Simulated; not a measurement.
# NaCl: properties of a relaxed candidate, part 3 of 4

The task, for NaCl: measure the bulk modulus from energies at several volumes.

DFT PBE, scalar-relativistic, plane waves, PAW. Earlier steps stand in the parts before.

### Step 4. Point at V/V0 = 0.94

The input, input.yaml:

```yaml
crystal:
  lattice:
    - [-1.8130434121, 1.8130434121, 6.6864560166]
    - [1.8130434121, -1.8130434121, 6.6864560166]
    - [1.8130434121, 1.8130434121, -6.6864560166]
  atoms:
    - { symbol: Na, position: [0.2933033381, 0.2933033381, 0.0] }
    - { symbol: Na, position: [0.0433033381, 0.5433033381, 0.5] }
    - { symbol: Cl, position: [0.7066966619, 0.7066966619, 0.0] }
    - { symbol: Cl, position: [0.4566966619, 0.9566966619, 0.5] }
basis:
  ecutwfc: 420
kpoints:
  mp_grid: { grid: [10, 10, 10] }
hamiltonian:
  xc: pbe
scf:
  occupations: { method: gaussian, width: 0.02 }
output:
  forces: true
  stress: true
  eigenvalues: true
relax:
  adjacent_minimum: "off"
  f_tol: 0.01
  max_steps: 30
  cell: { stress_tol: 0.1, fix: [volume] }
```

Command:

```console
> dft run input.yaml --threads 1 --pin off --max-ram 2560MiB --backend cpu --events-out ev --progress --plain --runs-dir out
```

The log of the run:

```text
Warning: RAYON_NUM_THREADS=1 ignored (pool sized by the plan → 1); use --threads N
basis.fft_grid_basis auto: the FFT boxes are laid along the combinations [[1, 0, 1], [0, 1, 1], [0, 0, 1]] of the cell's own vectors, 3.626, 3.626 and 7.161 Å long. The dense box has 25×25×48 points. Along the cell's own vectors, as sized, it would have 48×48×48, 3.69 times as many. Of the 8 symmetry operations that the crystal satisfies within crystal.symmetry.tolerance (time reversal apart; of a slab, those that keep its plane) the dense box along the cell's own vectors carries 8, and the one as laid loses 7 of those. basis.fft_grid_basis: typed keeps the cell's own vectors: state it where this run's energies or levels are differenced outside the engine with another run's, or held beside a run that keeps those vectors.
Engine: dft, aarch64-unknown-linux-gnu
Pseudopotentials: kind: paw
Pseudopotential: Na, paw, valence charge 9, recommended cutoff 420 eV (normal), Na.paw
Pseudopotential: Cl, paw, valence charge 7, recommended cutoff 420 eV (normal), Cl.paw
Functional definition: PBE
  parameter kappa = 0.804
  parameter beta = 0.06672455060314922
  exchange = pbe_x(kappa = kappa, mu = beta*pi^2/3)
  correlation = pbe_c(beta = beta)
Crystal: 4 atoms, lattice volume = 87.917 Å³
Basis set: ecut = 420 eV, 1699 PW (Γ), FFT grids on a1+a3, a2+a3, a3, exchange–correlation on 50×50×96 points (8 copies of the dense FFT grid, shifted against one another)
Bands: 20, of which v1, the nominal top of the filled ones, is band 16 counted from 1 (15 counted from 0)
Symmetry: 8 space group operations
Space group: I41md (ITA 109), of the structure as read, at distance tolerance 4.4e-5 Å
k-points: 102 of 1000 (time reversal used)
Non-local potential: Na, projectors of the file, l = 0: 3, l = 1: 2, l = 2: 1
Non-local potential: Cl, projectors of the file, l = 0: 2, l = 1: 2, l = 2: 2
PAW form: soft (Blöchl's): semilocal exchange-correlation on the pseudo side does not see the compensation charge
PAW one-centre angular grid: Na, 110 points (default); XC on 64 Gauss nodes
PAW one-centre angular grid: Cl, 110 points (default); XC on 64 Gauss nodes
Initial density: superposition of atomic densities (neutral atoms: chi_scale 0, normalization atom), corrected by the library's trained network
Initial wavefunctions: pseudopotential atomic-orbital guess
Functional: x = pbe(κ = 0.804, μ = 0.2195149727645171), c = pbe(β = 0.06672455060314922)
SCF iter   1: F=—  HF=-5138.757938 eV  |F-HF|=—  |Δ(HF+E_count)|=         —  Δρ=7.66e-4  dr2=5.67e-4  ethr=1.77e-3  ⟨swp⟩=6.1  Hψ=9127  notcnv=0
preconditioner: auto → Resta (q_TF=auto, 2.305 Å⁻¹)  ε∞=2.2  [insulator: Δε(μ)=4.624 eV  Ē_g=19.514 eV  σ=0.020 eV  W_gap=1.00  n_scr=20 (ndim 8)  ℏωp=21.0 eV  f_vac=0.077  D(μ)=0.00/eV (n_scr^D=0)  ε∞_Penn≈2.2]
SCF iter   2: F=—  HF=-5138.756625 eV  |F-HF|=—  |Δ(HF+E_count)|=   1.31e-3  Δρ=6.08e-4  dr2=3.85e-4  ethr=1.77e-6  ⟨swp⟩=2.3  Hψ=4857  notcnv=0
SCF iter   3: F=—  HF=-5138.756553 eV  |F-HF|=—  |Δ(HF+E_count)|=   7.22e-5  Δρ=3.61e-4  dr2=1.29e-4  ethr=1.20e-6  ⟨swp⟩=1.2  Hψ=2222  notcnv=0
SCF iter   4: F=—  HF=-5138.756540 eV  |F-HF|=—  |Δ(HF+E_count)|=   1.37e-5  Δρ=1.38e-4  dr2=1.20e-5  ethr=4.03e-7  ⟨swp⟩=2.0  Hψ=2713  notcnv=0
SCF iter   5: F=—  HF=-5138.756555 eV  |F-HF|=—  |Δ(HF+E_count)|=   1.53e-5  Δρ=2.09e-4  dr2=5.20e-5  ethr=3.76e-8  ⟨swp⟩=3.0  Hψ=4652  notcnv=0
SCF iter   6: F=—  HF=-5138.756542 eV  |F-HF|=—  |Δ(HF+E_count)|=   1.31e-5  Δρ=1.11e-4  dr2=1.51e-5  ethr=3.76e-8  ⟨swp⟩=2.0  Hψ=2790  notcnv=0
SCF iter   7: F=—  HF=-5138.756537 eV  |F-HF|=—  |Δ(HF+E_count)|=   4.39e-6  Δρ=3.96e-5  dr2=2.01e-6  ethr=3.76e-8  ⟨swp⟩=2.0  Hψ=2652  notcnv=0
SCF iter   8: F=—  HF=-5138.756537 eV  |F-HF|=—  |Δ(HF+E_count)|=   5.71e-7  Δρ=9.80e-6  dr2=1.11e-7  ethr=6.29e-9  ⟨swp⟩=2.0  Hψ=2856  notcnv=0
SCF iter   9: F=-5138.756537 eV  HF=-5138.756537 eV  |F-HF|=4.09e-11  |Δ(HF+E_count)|=   3.93e-8  Δρ=4.49e-7  dr2=1.02e-10  ethr=3.13e-10  ⟨swp⟩=4.0  Hψ=5709  notcnv=0
SCF 1 converged in 9 iterations: F = -5138.756537 eV  dr2 = 1.02e-10
relax step   1: F+E_penalty+E_count = -5138.75653681 eV  Δ(F+E_penalty+E_count) = +0.000e0 eV  max|allowed force component| = 1.323e-2 eV/Å  Δτ_max = 0.0000 Å  P = +1.670 GPa  Ω = 87.917 Å³  fix = [volume]  reactions: volume +1.670 GPa  (9 SCF iters, dr2 threshold 1.00e-7 eV, accepted)
Initial density: handed on by an earlier stage of this run
Initial wavefunctions: those handed on with the density
iter 1 solved again at ethr=1.27e-7 eV; its pass at ethr=3.10e-3 eV (dr2=4.06e-5 eV) is discarded
SCF iter   1: F=—  HF=-5138.756879 eV  |F-HF|=—  |Δ(HF+E_count)|=         —  Δρ=1.84e-4  dr2=2.22e-5  ethr=1.27e-7  ⟨swp⟩=2.9  Hψ=11723  notcnv=0
preconditioner: auto → Resta (q_TF=auto, 2.305 Å⁻¹)  ε∞=2.2  [insulator: Δε(μ)=4.639 eV  Ē_g=19.519 eV  σ=0.020 eV  W_gap=1.00  n_scr=20 (ndim 8)  ℏωp=21.0 eV  f_vac=0.077  D(μ)=0.00/eV (n_scr^D=0)  ε∞_Penn≈2.2]
SCF iter   2: F=—  HF=-5138.756840 eV  |F-HF|=—  |Δ(HF+E_count)|=   3.91e-5  Δρ=9.38e-5  dr2=5.27e-6  ethr=6.93e-8  ⟨swp⟩=2.4  Hψ=2657  notcnv=0
SCF iter   3: F=—  HF=-5138.756840 eV  |F-HF|=—  |Δ(HF+E_count)|=   2.17e-8  Δρ=1.15e-5  dr2=1.31e-7  ethr=1.65e-8  ⟨swp⟩=3.0  Hψ=3772  notcnv=0
SCF iter   4: F=-5138.756840 eV  HF=-5138.756840 eV  |F-HF|=7.39e-9  |Δ(HF+E_count)|=   8.91e-8  Δρ=2.74e-6  dr2=5.64e-9  ethr=2.38e-10  ⟨swp⟩=4.6  Hψ=7789  notcnv=0
SCF 2 converged in 4 iterations: F = -5138.756840 eV  dr2 = 5.64e-9
relax step   2: F+E_penalty+E_count = -5138.75684016 eV  Δ(F+E_penalty+E_count) = -3.033e-4 eV  max|allowed force component| = 7.070e-3 eV/Å  Δτ_max = 0.0008 Å  P = +1.655 GPa  Ω = 87.917 Å³  energy of the carried Pulay correction = -9.349e-19 eV  fix = [volume]  reactions: volume +1.655 GPa  (4 SCF iters, dr2 threshold 7.63e-8 eV, accepted)
Initial wavefunctions: pseudopotential atomic-orbital guess (no wavefunctions were taken with the density)
iter 1 solved again at ethr=1.92e-6 eV; its pass at ethr=3.10e-3 eV (dr2=6.16e-4 eV) is discarded
SCF iter   1: F=—  HF=-5138.756874 eV  |F-HF|=—  |Δ(HF+E_count)|=         —  Δρ=5.06e-6  dr2=2.01e-8  ethr=1.92e-6  ⟨swp⟩=2.1  Hψ=13756  notcnv=0
eigensolver tolerance schedule: the retry pair's looser diagonalisation over-reported the residual by 30572.71 of it (diagonalisation noise at an unbounded share of the residual, at the tolerance the schedule requests for it); recorded, not acted on — ethr = c·dr2/N_el stays at c = 1.0e-1
preconditioner: auto → Resta (q_TF=auto, 2.305 Å⁻¹)  ε∞=2.2  [insulator: Δε(μ)=4.640 eV  Ē_g=19.519 eV  σ=0.020 eV  W_gap=1.00  n_scr=20 (ndim 8)  ℏωp=21.0 eV  f_vac=0.077  D(μ)=0.00/eV (n_scr^D=0)  ε∞_Penn≈2.2]
SCF iter   2: F=—  HF=-5138.756839 eV  |F-HF|=—  |Δ(HF+E_count)|=   3.53e-5  Δρ=3.38e-6  dr2=1.01e-8  ethr=6.29e-11  ⟨swp⟩=4.0  Hψ=5610  notcnv=0
SCF iter   3: F=—  HF=-5138.756839 eV  |F-HF|=—  |Δ(HF+E_count)|=  5.22e-10  Δρ=2.09e-6  dr2=3.51e-9  ethr=3.16e-11  ⟨swp⟩=1.7  Hψ=2528  notcnv=0
SCF iter   4: F=—  HF=-5138.756839 eV  |F-HF|=—  |Δ(HF+E_count)|=   2.42e-9  Δρ=9.24e-7  dr2=9.10e-10  ethr=1.10e-11  ⟨swp⟩=2.0  Hψ=2856  notcnv=0
SCF iter   5: F=—  HF=-5138.756839 eV  |F-HF|=—  |Δ(HF+E_count)|=  1.64e-10  Δρ=5.35e-7  dr2=2.69e-10  ethr=2.84e-12  ⟨swp⟩=2.1  Hψ=2724  notcnv=0
SCF iter   6: F=-5138.756839 eV  HF=-5138.756839 eV  |F-HF|=4.73e-11  |Δ(HF+E_count)|=  5.46e-11  Δρ=2.90e-7  dr2=8.09e-11  ethr=1.00e-12  ⟨swp⟩=4.0  Hψ=6324  notcnv=0
SCF 3 converged in 6 iterations: F = -5138.756839 eV  dr2 = 8.09e-11
relax step   3: F+E_penalty+E_count = -5138.75683910 eV  Δ(F+E_penalty+E_count) = +1.062e-6 eV  max|allowed force component| = 7.064e-3 eV/Å  Δτ_max = 0.0000 Å  P = +1.655 GPa  Ω = 87.917 Å³  fix = [volume]  reactions: volume +1.655 GPa  stress off target by 4.31e-2 GPa on what of the cell is left free  SCF on the basis re-selected at this cell (its energy is not comparable with the rows above)  (6 SCF iters)
basis re-selected at this cell: Δ(F+E_penalty+E_count) = +1.062e-6 eV, ΔP = +0.000 GPa vs the last step (what re-selecting the basis moved, of the pressure what is left beyond the Pulay correction that the steps carried, after the strain that the cell walked since its last selection, with what the two solves' SCF thresholds leave and, on support functions, any second-order correction that the steps lacked; it is no measure of the basis error at this ecutwfc). This SCF's stress stands 4.31e-2 GPa from its target on what of the cell is left free (relax.cell.stress_tol is 1.00e-1 GPa) and its largest allowed force component is 7.06e-3 eV/Å (relax.f_tol is 1.00e-2 eV/Å): within both
SCF converged after 6 iterations
Free energy (F): -5138.756839 eV
Harris-Foulkes:  -5138.756839 eV  (|F-HF|=4.73e-11)
Internal energy: -5138.756839 eV  (E = F + TS)
E sigma→0 (E₀):  -5138.756839 eV
Fermi energy:    3.976864 eV
--- Per-component energies (eV) ---
  E_band       = -463.641246
  E_kinetic    = 566.818856
  E_local      = -3047.047204  (includes V_loc(G=0)·N_el)
  E_nonlocal   = 287.229822
  E_hartree    = 1075.018590
  E_xc         = -294.458979
  E_vxc        = -347.160252  (∫ρ·V_xc dr)
  E_paw        = -1845.063992  (= ΣΔE_a)
  E_vpaw       = -73.519761  (= ΣTr[D̂ρ^β])
  E_aug_tail   = 0.000134  (compensation charges beyond the density's cutoff)
  E_ewald      = -1881.254067
  E_smearing   = -0.000000  (= −TS)
  E_closure    = 0.000000  (closes the sum)
  Σ components = -5138.756839   (vs F -5138.756839, Δ=0.00e0)
--- Forces (eV/Å), atoms counted from 1 ---
  atom   1  Na     0.00000000    -0.00000000     0.00706386
  atom   2  Na     0.00000000    -0.00000000     0.00706386
  atom   3  Cl    -0.00000000     0.00000000    -0.00706457
  atom   4  Cl     0.00000000     0.00000000    -0.00706457
  max |Σ_I F_I| component: 1.43e-6 eV/Å
--- Stress (GPa, compression-positive) ---
        1.676368       0.000000      -0.000000
        0.000000       1.676368       0.000000
       -0.000000      -0.000000       1.611771
  P = ⅓ Tr σ = 1.6548 GPa (16.548 kbar)
--- Band table (eV; the first three rows and the last of 102) ---
  k-point 0: bands = ["-47.7352", "-47.7341", "-19.6836", "-19.6538", "-19.6538", "-19.6505", "-19.6249", "-19.6249", "-11.3517", "-11.0100", "-0.6639", "1.3057", "1.3057", "1.3987", "1.4459", "1.4459", "6.2968", "8.7629", "10.6772", "11.1107"]
  k-point 1: bands = ["-47.7350", "-47.7340", "-19.6816", "-19.6569", "-19.6564", "-19.6503", "-19.6281", "-19.6274", "-11.2965", "-10.9790", "-0.5597", "1.0482", "1.1144", "1.1773", "1.2726", "1.4661", "6.8252", "9.1911", "10.6686", "11.4101"]
  k-point 2: bands = ["-47.7344", "-47.7336", "-19.6762", "-19.6638", "-19.6628", "-19.6510", "-19.6355", "-19.6337", "-11.1534", "-10.9007", "-0.2859", "0.5194", "0.7012", "0.7482", "0.8879", "1.4670", "7.9786", "9.6712", "10.8049", "11.3879"]
  k-point 101: bands = ["-47.7347", "-47.7347", "-19.6672", "-19.6672", "-19.6540", "-19.6540", "-19.6247", "-19.6247", "-11.1863", "-11.1863", "0.2239", "0.2239", "1.2292", "1.2292", "1.5308", "1.5308", "7.6761", "7.6761", "10.6717", "10.6717"]
--- Relaxed structure (2 steps of the walk, 2 accepted, 1 SCFs on fresh bases) ---
  F+E_penalty+E_count = -5138.75683910 eV   max|allowed force component| = 7.064e-3 eV/Å   (the final SCF, on the basis selected at the relaxed cell)
  cell:  # Å, volume = 87.9169 Å³
    - [-1.8157800240329924, 1.8157800240329924, 6.666316521511392]
    - [1.8157800240329924, -1.8157800240329924, 6.666316521511392]
    - [1.8157800240329924, 1.8157800240329924, -6.666316521511392]
  atoms:
    - { symbol: Na, position: [0.2933633812618433, 0.2933633812618433, 1.592407477155455e-34] }
    - { symbol: Na, position: [0.043363381261843366, 0.5433633812618432, 0.5] }
    - { symbol: Cl, position: [0.7066366187381565, 0.7066366187381565, 3.495376082382663e-34] }
    - { symbol: Cl, position: [0.4566366187381566, 0.9566366187381565, 0.5] }
```

Wall time 38 s (1 thread of Arm Neoverse V2, shared host); peak memory 0.46 GiB.

Step by step:

```csv
step,E - E(step 1) (eV/cell),largest force component (eV/Å),pressure (GPa),volume (Å³)
1,0.0000,0.0132,1.67,87.92
2,-0.0003,0.0071,1.65,87.92
3,-0.0003,0.0071,1.65,87.92
```

Step 1 is the start. Step 3 repeats the geometry before it on a plane-wave basis chosen anew for that cell, so its energy need not be comparable with the rows above.

Lengths and angles in the start's conventional setting:

|  | before | after | change |
| --- | --- | --- | --- |
| a (Å) | 3.626 | 3.632 | +0.2 % |
| b (Å) | 3.626 | 3.632 | +0.2 % |
| c (Å) | 13.373 | 13.333 | -0.3 % |
| volume (Å³/atom) | 21.98 | 21.98 | 0.0 % |
| shortest distance (Å) | 2.813 | 2.816 | +0.1 % |
| space group (0.01 Å) | I4_1md | I4_1md | same |

The run keeps the 8 symmetry operations of the start, so it could not have lowered the symmetry.

### Step 5. Changing settings: basis.precision f64, eigensolver.kind davidson, lower_state_search off

The input, input.yaml:

```yaml
crystal:
  lattice:
    - [-1.815780024, 1.815780024, 6.6663165215]
    - [1.815780024, -1.815780024, 6.6663165215]
    - [1.815780024, 1.815780024, -6.6663165215]
  atoms:
    - { symbol: Na, position: [0.2933633813, 0.2933633813, 0.0] }
    - { symbol: Na, position: [0.0433633813, 0.5433633813, 0.5] }
    - { symbol: Cl, position: [0.7066366187, 0.7066366187, 0.0] }
    - { symbol: Cl, position: [0.4566366187, 0.9566366187, 0.5] }
basis:
  ecutwfc: 420
  precision: f64
kpoints:
  mp_grid: { grid: [10, 10, 10] }
hamiltonian:
  xc: pbe
scf:
  occupations: { method: gaussian, width: 0.02 }
  eigensolver: { kind: davidson }
  lower_state_search: "off"
output:
  forces: true
  eigenvalues: true
  stress: true
```

Command:

```console
> dft run input.yaml --threads 1 --pin off --max-ram 2560MiB --backend cpu --events-out ev --progress --plain --runs-dir out
```

The log of the run, shortened:

```text
Warning: RAYON_NUM_THREADS=1 ignored (pool sized by the plan → 1); use --threads N
[...]
Pseudopotentials: kind: paw
Pseudopotential: Na, paw, valence charge 9, recommended cutoff 420 eV (normal), Na.paw
Pseudopotential: Cl, paw, valence charge 7, recommended cutoff 420 eV (normal), Cl.paw
Functional definition: PBE
[...]
Crystal: 4 atoms, lattice volume = 87.917 Å³
[...]
--- Stress (GPa, compression-positive) ---
        1.676332       0.000000      -0.000000
        0.000000       1.676332       0.000000
       -0.000000      -0.000000       1.611769
  P = ⅓ Tr σ = 1.6548 GPa (16.548 kbar)
--- Band table (eV; the first three rows and the last of 102) ---
  k-point 0: bands = ["-47.7352", "-47.7341", "-19.6836", "-19.6538", "-19.6538", "-19.6505", "-19.6249", "-19.6249", "-11.3517", "-11.0101", "-0.6639", "1.3057", "1.3057", "1.3987", "1.4459", "1.4459", "6.2968", "8.7628", "10.6772"]
[...]
```

It took 17 s on 1 thread of Arm Neoverse V2, shared host; peak memory 0.37 GiB.

```tsv
run	ending	energy change	pressure (GPa)	gap (eV)	force (eV/Å)	cycles	time
step 4	converged	0	1.7	4.64	0.01	-	38 s
variant	converged	0.0 meV/atom	1.7	4.64	0.01	6	17 s
```

The changed input (arithmetic precision, solver and search for lower states) leaves the energy the same to the digits printed.

### Step 6. Volume × 1.06

input.yaml, as its differences from that of step 4:

```diff
@@ -2,5 +2,5 @@
   lattice:
-    - [-1.8130434121, 1.8130434121, 6.6864560166]
-    - [1.8130434121, -1.8130434121, 6.6864560166]
-    - [1.8130434121, 1.8130434121, -6.6864560166]
+    - [-1.8871258934, 1.8871258934, 6.9596702427]
+    - [1.8871258934, -1.8871258934, 6.9596702427]
+    - [1.8871258934, 1.8871258934, -6.9596702427]
   atoms:
@@ -22,2 +22,6 @@
   eigenvalues: true
+  write_density: true
+  write_potential: true
+  elf: true
+  volumetric_format: npy
 relax:
```

Command:

```console
> dft run input.yaml --threads 1 --pin off --max-ram 2560MiB --backend cpu --events-out ev --progress --plain --runs-dir out
```

The log of the run:

```text
[... 66 lines left out ...]
SCF 4 converged in 4 iterations: F = -5138.762621 eV  dr2 = 8.65e-11
relax step   4: F+E_penalty+E_count = -5138.76262099 eV  Δ(F+E_penalty+E_count) = -3.210e-7 eV  max|allowed force component| = 2.503e-3 eV/Å  Δτ_max = 0.0000 Å  P = -1.165 GPa  Ω = 99.140 Å³  fix = [volume]  reactions: volume -1.165 GPa  stress off target by 3.98e-3 GPa on what of the cell is left free  SCF on the basis re-selected at this cell (its energy is not comparable with the rows above)  (4 SCF iters)
basis re-selected at this cell: Δ(F+E_penalty+E_count) = -3.210e-7 eV, ΔP = -0.000 GPa vs the last step (what re-selecting the basis moved, of the pressure what is left beyond the Pulay correction that the steps carried, after the strain that the cell walked since its last selection, with what the two solves' SCF thresholds leave and, on support functions, any second-order correction that the steps lacked; it is no measure of the basis error at this ecutwfc). This SCF's stress stands 3.98e-3 GPa from its target on what of the cell is left free (relax.cell.stress_tol is 1.00e-1 GPa) and its largest allowed force component is 2.50e-3 eV/Å (relax.f_tol is 1.00e-2 eV/Å): within both
SCF converged after 4 iterations
Free energy (F): -5138.762621 eV
Harris-Foulkes:  -5138.762621 eV  (|F-HF|=7.99e-10)
Internal energy: -5138.762621 eV  (E = F + TS)
E sigma→0 (E₀):  -5138.762621 eV
Fermi energy:    2.889508 eV
--- Per-component energies (eV) ---
  E_band       = -492.950249
  E_kinetic    = 564.373016
  E_local      = -3164.841648  (includes V_loc(G=0)·N_el)
  E_nonlocal   = 286.816014
  E_hartree    = 1120.040778
  E_xc         = -293.424003
  E_vxc        = -345.748261  (∫ρ·V_xc dr)
  E_paw        = -1845.021687  (= ΣΔE_a)
  E_vpaw       = -73.631082  (= ΣTr[D̂ρ^β])
  E_aug_tail   = 0.000114  (compensation charges beyond the density's cutoff)
  E_ewald      = -1806.705204
  E_smearing   = -0.000000  (= −TS)
  E_closure    = -0.000000  (closes the sum)
  Σ components = -5138.762621   (vs F -5138.762621, Δ=0.00e0)
--- Forces (eV/Å), atoms counted from 1 ---
  atom   1  Na     0.00000000     0.00000000    -0.00250389
  atom   2  Na     0.00000000     0.00000000    -0.00250389
  atom   3  Cl    -0.00000000     0.00000000     0.00250212
  atom   4  Cl     0.00000000     0.00000000     0.00250212
  max |Σ_I F_I| component: 3.53e-6 eV/Å
--- Stress (GPa, compression-positive) ---
       -1.162961       0.000000      -0.000000
        0.000000      -1.162961      -0.000000
       -0.000000       0.000000      -1.168929
  P = ⅓ Tr σ = -1.1650 GPa (-11.650 kbar)
--- Band table (eV; the first three rows and the last of 102) ---
  k-point 0: bands = ["-48.8463", "-48.8458", "-20.7786", "-20.7627", "-20.7627", "-20.7601", "-20.7353", "-20.7353", "-11.9654", "-11.7339", "-1.1785", "0.4643", "0.4643", "0.5098", "0.5858", "0.5858", "5.0184", "7.6129", "9.2328", "10.1834"]
  k-point 1: bands = ["-48.8462", "-48.8457", "-20.7775", "-20.7646", "-20.7644", "-20.7600", "-20.7373", "-20.7369", "-11.9251", "-11.7096", "-1.0885", "0.2455", "0.3047", "0.3584", "0.4424", "0.5727", "5.4946", "8.0193", "9.1194", "10.3861"]
  k-point 2: bands = ["-48.8459", "-48.8455", "-20.7745", "-20.7690", "-20.7685", "-20.7601", "-20.7420", "-20.7410", "-11.8208", "-11.6482", "-0.8521", "-0.2053", "-0.0433", "0.0087", "0.1208", "0.5730", "6.5642", "8.4842", "9.2820", "10.2475"]
  k-point 101: bands = ["-48.8460", "-48.8460", "-20.7694", "-20.7694", "-20.7628", "-20.7628", "-20.7352", "-20.7352", "-11.8523", "-11.8523", "-0.4517", "-0.4517", "0.4046", "0.4046", "0.6512", "0.6512", "6.3255", "6.3255", "9.6911", "9.6911"]
--- Relaxed structure (3 steps of the walk, 3 accepted, 1 SCFs on fresh bases) ---
  F+E_penalty+E_count = -5138.76262099 eV   max|allowed force component| = 2.503e-3 eV/Å   (the final SCF, on the basis selected at the relaxed cell)
  cell:  # Å, volume = 99.1403 Å³
    - [-1.8834071426117087, 1.8834071426117087, 6.987180842672213]
    - [1.8834071426117087, -1.8834071426117087, 6.987180842672213]
    - [1.8834071426117087, 1.8834071426117087, -6.987180842672213]
  atoms:
    - { symbol: Na, position: [0.2927755062064417, 0.2927755062064417, 2.739832500650613e-19] }
    - { symbol: Na, position: [0.04277550620644171, 0.5427755062064417, 0.5] }
    - { symbol: Cl, position: [0.7072244937935585, 0.7072244937935585, 1.9536351605748363e-18] }
    - { symbol: Cl, position: [0.45722449379355834, 0.9572244937935583, 0.49999999999999994] }
```

Wall time 75 s (1 thread of Arm Neoverse V2, shared host); peak memory 0.5 GiB.

Axes a, b and c in the maps are those of this run's conventional cell (a, b, c = 3.767, 3.767, 13.974 Å).

Density in a lattice plane of the grid's cell (edges 3.77 and 13.97 Å, at 0.000 of the third edge), which holds Na and Cl.

Values in e/Å³, 12 rows by 6 columns:
```
0.03 0.02 0.01 0.01 0.01 0.02
0.04 0.03 0.01 0.01 0.01 0.03
1.60 0.90 0.14 0.04 0.14 0.90
1.69 0.93 0.14 0.03 0.14 0.93
0.05 0.04 0.03 0.04 0.03 0.04
0.04 0.14 0.88 1.71 0.88 0.14
0.04 0.15 0.95 1.70 0.95 0.15
3.47 0.30 0.04 0.05 0.04 0.30
2.89 0.26 0.03 0.03 0.03 0.26
0.01 0.01 0.03 0.04 0.03 0.01
0.01 0.01 0.30 3.27 0.28 0.01
0.04 0.03 0.23 2.16 0.23 0.03
```
Columns run along the first of these edges and rows up along the second, over one cell in 6 and 12 even steps from the bottom left corner. Atoms in the plane (fractional): Na at (0.00, 0.29), Na at (0.50, 0.04), Cl at (0.00, 0.71), Cl at (0.50, 0.46).

ELF in the same plane.

Values, 12 rows by 6 columns:
```
0.02 0.02 0.01 0.00 0.01 0.02
0.13 0.10 0.03 0.01 0.03 0.10
0.82 0.87 0.61 0.03 0.62 0.87
0.82 0.86 0.56 0.02 0.56 0.86
0.18 0.05 0.04 0.12 0.04 0.05
0.03 0.57 0.86 0.84 0.86 0.57
0.03 0.60 0.87 0.82 0.87 0.60
0.59 0.28 0.05 0.18 0.05 0.28
0.60 0.26 0.02 0.03 0.02 0.26
0.00 0.01 0.03 0.03 0.03 0.01
0.01 0.01 0.35 0.61 0.35 0.01
0.04 0.02 0.26 0.63 0.26 0.02
```
Columns run along the first of these edges and rows up along the second, over one cell in 6 and 12 even steps from the bottom left corner. Atoms in the plane (fractional): Na at (0.00, 0.29), Na at (0.50, 0.04), Cl at (0.00, 0.71), Cl at (0.50, 0.46).

Both are smooth fields of the valence electrons: close to the nuclei they are not physical.

The highest ELF values outside the cores: 0.88 in the shell around Cl, 0.8 Å from Cl.

[end of part 3 of 4]
